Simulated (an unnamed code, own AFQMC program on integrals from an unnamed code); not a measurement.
# SiGeH3 (doublet): quantum Monte Carlo beside coupled cluster at distance Si1–Ge2 = 2.420 Å, cc-pVDZ, part 2 of 2

unnamed code, Gaussian basis, and an in-house AFQMC program on its integrals; all values are calculated; cc-pVDZ, frozen cores. The steps go on from the part before.

### 12 Phaseless AFQMC, CISD trial on ROHF

It reads the integrals that the CCSD(T) run on this determinant wrote.

Launch:

```sh
> afqmc ham --method phaseless --trial cisd --walkers 60 --populations 1 --least-time 40 --time-step 0.005 --steps-per-block 50 --equilibration-blocks 28 --max-blocks 300 --target-error 0.0004 --factor-cut 1e-05 --start spin_pure --seed 954 --release-times 0.24,0.51,0.99,1.62,2.4 --release-step 0.03 --release-every 4 --taylor-order 6
```

Log:

```text
orbitals 41  electrons 6 5  factors 329 of 640
reference energy -2365.92959783 Eh
CCSD correlation -0.20673353 Eh in 15 cycles, weight of the determinant in the CISD state 0.8606
energy of the start -2366.136331 Eh
 block  time / (1/Eh)  mean weight  energy / Eh
     1     0.250  0.9992  -2366.132663
     2     0.500  0.9987  -2366.133254
     3     0.750  1.0002  -2366.135320
     4     1.000  0.9996  -2366.137546
     5     1.250  1.0007  -2366.136247
     6     1.500  0.9992  -2366.137133
     7     1.750  0.9993  -2366.141320
     8     2.000  1.0006  -2366.138998
     9     2.250  1.0013  -2366.137977
    10     2.500  1.0017  -2366.139047
    11     2.750  0.9993  -2366.142008
    16     4.000  1.0032  -2366.138568
    21     5.250  1.0005  -2366.141813
    26     6.500  0.9995  -2366.137644
    31     7.750  1.0001  -2366.137119
    36     9.000  1.0013  -2366.142932
    41    10.250  0.9988  -2366.139637
    46    11.500  1.0007  -2366.138365
    51    12.750  1.0016  -2366.140840
    56    14.000  0.9999  -2366.140180
    61    15.250  0.9999  -2366.140966
    66    16.500  1.0013  -2366.141614
    71    17.750  1.0001  -2366.142815
    76    19.000  1.0007  -2366.144468
    81    20.250  1.0006  -2366.150584
    86    21.500  0.9989  -2366.142110
    91    22.750  1.0002  -2366.140744
    96    24.000  1.0005  -2366.143816
   101    25.250  0.9991  -2366.139025
   106    26.500  0.9983  -2366.139469
   111    27.750  0.9997  -2366.141777
   116    29.000  0.9996  -2366.140002
   121    30.250  1.0001  -2366.144803
   126    31.500  1.0004  -2366.141703
   131    32.750  1.0009  -2366.144372
   136    34.000  0.9976  -2366.141491
   141    35.250  0.9994  -2366.139899
   146    36.500  0.9995  -2366.141571
   151    37.750  1.0016  -2366.142181
   156    39.000  0.9967  -2366.141913
   161    40.250  0.9985  -2366.148364
   166    41.500  1.0019  -2366.143037
   171    42.750  0.9980  -2366.139923
   176    44.000  1.0014  -2366.144560
   181    45.250  0.9996  -2366.145089
   186    46.500  0.9979  -2366.144545
   191    47.750  0.9995  -2366.146540
   196    49.000  0.9977  -2366.146272
   201    50.250  1.0021  -2366.139838
   206    51.500  0.9985  -2366.145575
   211    52.750  0.9993  -2366.139743
   216    54.000  1.0008  -2366.143500
   221    55.250  1.0005  -2366.143257
   226    56.500  0.9997  -2366.143100
blocks merged  error / Eh  count
     1  0.000213  200
     2  0.000273  100
     4  0.000341  50
     8  0.000395  25
    16  0.000432  12
released: time / (1/Eh)  energy / Eh  error  mean overlap
  0.24  -2366.143077  0.000358  0.9895
  0.51  -2366.143155  0.000325  0.9786
  0.99  -2366.142922  0.000391  1.0098
  1.62  -2366.142663  0.000476  1.0204
  2.40  -2366.142780  0.000431  1.0242
energy -2366.142724 +/- 0.000395 Eh
```

Energy -64386.0236 ± 0.0107 eV. Caveats: constraint bias not in the error.

### 13 Phaseless AFQMC, single-determinant trial on ROHF

It reads the integrals that the CCSD(T) run on this determinant wrote.

Launch:

```sh
> afqmc ham --method phaseless --trial hf --walkers 120 --populations 1 --least-time 40 --time-step 0.005 --steps-per-block 20 --equilibration-blocks 112 --max-blocks 600 --target-error 0.0012000000000000001 --factor-cut 1e-05 --start spin_pure --seed 972 --taylor-order 6
```

Log:

```text
orbitals 41  electrons 6 5  factors 329 of 640
reference energy -2365.92959783 Eh
CCSD correlation -0.20673353 Eh in 15 cycles, weight of the determinant in the CISD state 0.8606
energy of the start -2365.929598 Eh
 block  time / (1/Eh)  mean weight  energy / Eh
     1     0.100  1.0007  -2365.960827
     2     0.200  1.0006  -2365.989612
     3     0.300  1.0003  -2366.012261
     4     0.400  1.0022  -2366.025602
     5     0.500  1.0001  -2366.043932
     6     0.600  1.0018  -2366.056741
     7     0.700  1.0011  -2366.077626
     8     0.800  1.0003  -2366.085532
     9     0.900  1.0014  -2366.092570
    10     1.000  1.0014  -2366.094894
    18     1.800  1.0004  -2366.117521
    35     3.500  0.9991  -2366.142751
    52     5.200  1.0007  -2366.123991
    69     6.900  0.9984  -2366.147623
    86     8.600  0.9998  -2366.148363
   103    10.300  1.0005  -2366.127737
   120    12.000  1.0005  -2366.143625
   137    13.700  0.9986  -2366.165585
   154    15.400  1.0005  -2366.153638
   171    17.100  0.9993  -2366.135130
   188    18.800  0.9995  -2366.173429
   205    20.500  0.9999  -2366.119319
   222    22.200  1.0014  -2366.127263
   239    23.900  0.9982  -2366.127988
   256    25.600  0.9995  -2366.148027
   273    27.300  1.0001  -2366.137584
   290    29.000  1.0012  -2366.130260
   307    30.700  0.9994  -2366.125632
   324    32.400  1.0018  -2366.143275
   341    34.100  1.0013  -2366.141771
   358    35.800  1.0012  -2366.123635
   375    37.500  0.9997  -2366.122395
   392    39.200  0.9993  -2366.123730
   409    40.900  1.0001  -2366.150210
   426    42.600  1.0002  -2366.146916
   443    44.300  0.9999  -2366.154878
   460    46.000  0.9999  -2366.160524
   477    47.700  1.0001  -2366.155988
   494    49.400  1.0005  -2366.143226
   511    51.100  0.9980  -2366.140487
   528    52.800  0.9997  -2366.140375
   545    54.500  0.9988  -2366.135843
   562    56.200  0.9990  -2366.125271
   579    57.900  1.0001  -2366.157894
   596    59.600  0.9995  -2366.147978
   613    61.300  0.9993  -2366.133581
   630    63.000  0.9997  -2366.144379
   647    64.700  0.9981  -2366.136286
   664    66.400  1.0019  -2366.135250
   681    68.100  1.0014  -2366.130302
   698    69.800  0.9997  -2366.151077
blocks merged  error / Eh  count
     1  0.000502  600
     2  0.000674  300
     4  0.000893  150
     8  0.001147  75
    16  0.001391  37
    32  0.001548  18
    64  0.001881  9
energy -2366.138831 +/- 0.001548 Eh
```

Energy -64385.9176 ± 0.0421 eV. Caveats: constraint bias not in the error. The error still grows with block length (0.0379 to 0.0512 eV), so the bar may be too small.

### 14 Free-projection AFQMC, CISD trial on ROHF

It reads the integrals that the CCSD(T) run on this determinant wrote.

Launch:

```sh
> afqmc ham --method free --trial cisd --walkers 60 --time-step 0.03 --max-blocks 80 --target-error 0.0004 --factor-cut 1e-05 --seed 431 --times 0,0.21,0.42,0.81,1.2,1.8,2.4,3 --taylor-order 8
```

Log:

```text
orbitals 41  electrons 6 5  factors 329 of 640
reference energy -2365.92959783 Eh
CCSD correlation -0.20673353 Eh in 15 cycles, weight of the determinant in the CISD state 0.8606
repeat  energy at the last time / Eh  error
    10  -2366.143185  0.000783
    20  -2366.143168  0.000692
    30  -2366.142994  0.000583
    40  -2366.142855  0.000508
    50  -2366.143219  0.000474
    60  -2366.143258  0.000432
    70  -2366.143597  0.000428
    80  -2366.143488  0.000389
time / (1/Eh)  energy / Eh  error  mean overlap
  0.00  -2366.136022  0.000109  1.1600
  0.21  -2366.138385  0.000125  1.1593
  0.42  -2366.139860  0.000138  1.1610
  0.81  -2366.141439  0.000169  1.1596
  1.20  -2366.142023  0.000198  1.1753
  1.80  -2366.142368  0.000247  1.1943
  2.40  -2366.143036  0.000304  1.1886
  3.00  -2366.143488  0.000389  1.1782
energy -2366.143488 +/- 0.000389 Eh
```

Hardware: 1 thread of Arm Neoverse V1, shared host.

Energy -64386.0444 ± 0.0106 eV. The run doesn't count as converged. Caveats: remainder of the start not in the error; start not forgotten.

### 15 AFQMC on the ladder

On the UHF determinant, counted from CCSD(T) (a yardstick, not exact):

| level | energy (eV) | from CCSD(T) (meV) | statistical error (meV) |
| --- | --- | --- | --- |
| HF | -64380.3413 | +5653.8 |  |
| MP2 | -64384.5818 | +1413.3 |  |
| CCSD | -64385.8484 | +146.7 |  |
| CCSD(T) | -64385.9951 | 0.0 |  |
| Phaseless AFQMC, CISD trial, step 0.005, 60 walkers | -64386.0434 | -48.4 | 10.9 |
| Free-projection AFQMC, CISD trial, step 0.03, 60 walkers | -64386.0384 | -43.3 | 12.7 |

On the ROHF determinant, counted from CCSD(T) (a yardstick, not exact):

| level | energy (eV) | from CCSD(T) (meV) | statistical error (meV) |
| --- | --- | --- | --- |
| HF | -64380.2241 | +5773.0 |  |
| MP2 | -64384.6703 | +1326.8 |  |
| CCSD | -64385.8496 | +147.4 |  |
| CCSD(T) | -64385.9971 | 0.0 |  |
| Phaseless AFQMC, CISD trial, step 0.005, 60 walkers | -64386.0236 | -26.5 | 10.7 |
| Phaseless AFQMC, single-determinant trial, step 0.005, 120 walkers | -64385.9176 | +79.4 | 42.1 |

The functionals' totals stand on their own zeros and serve differences with other points: PBE -64428.291 eV; r2SCAN -64439.944 eV; PBE0 -64430.638 eV; B3LYP -64443.008 eV; wB97M-V -64437.092 eV; B2PLYP -64426.106 eV.

### 16 What came out

This closing draws on all 2 parts.

```
                                                      quantity             value
               Phaseless AFQMC, CISD trial on UHF from CCSD(T)  -48.4 ± 10.9 meV
         Free-projection AFQMC, CISD trial on UHF from CCSD(T)  -43.3 ± 12.7 meV
              Phaseless AFQMC, CISD trial on ROHF from CCSD(T)  -26.5 ± 10.7 meV
Phaseless AFQMC, single-determinant trial on ROHF from CCSD(T)  +79.4 ± 42.1 meV
```

What this shows: On UHF the phaseless walk with the CISD trial lies -48.4 meV from CCSD(T), 4 times its error bar. Free projection has no constraint; at the last time it gives -43.3 ± 12.7 meV, and from a start that isn't spin pure other spins can mix in. On ROHF the phaseless walk with the CISD trial lies -26.5 meV from CCSD(T), within three error bars. Error bars are statistical and leave out the constraint, the time step and what remains of the start.
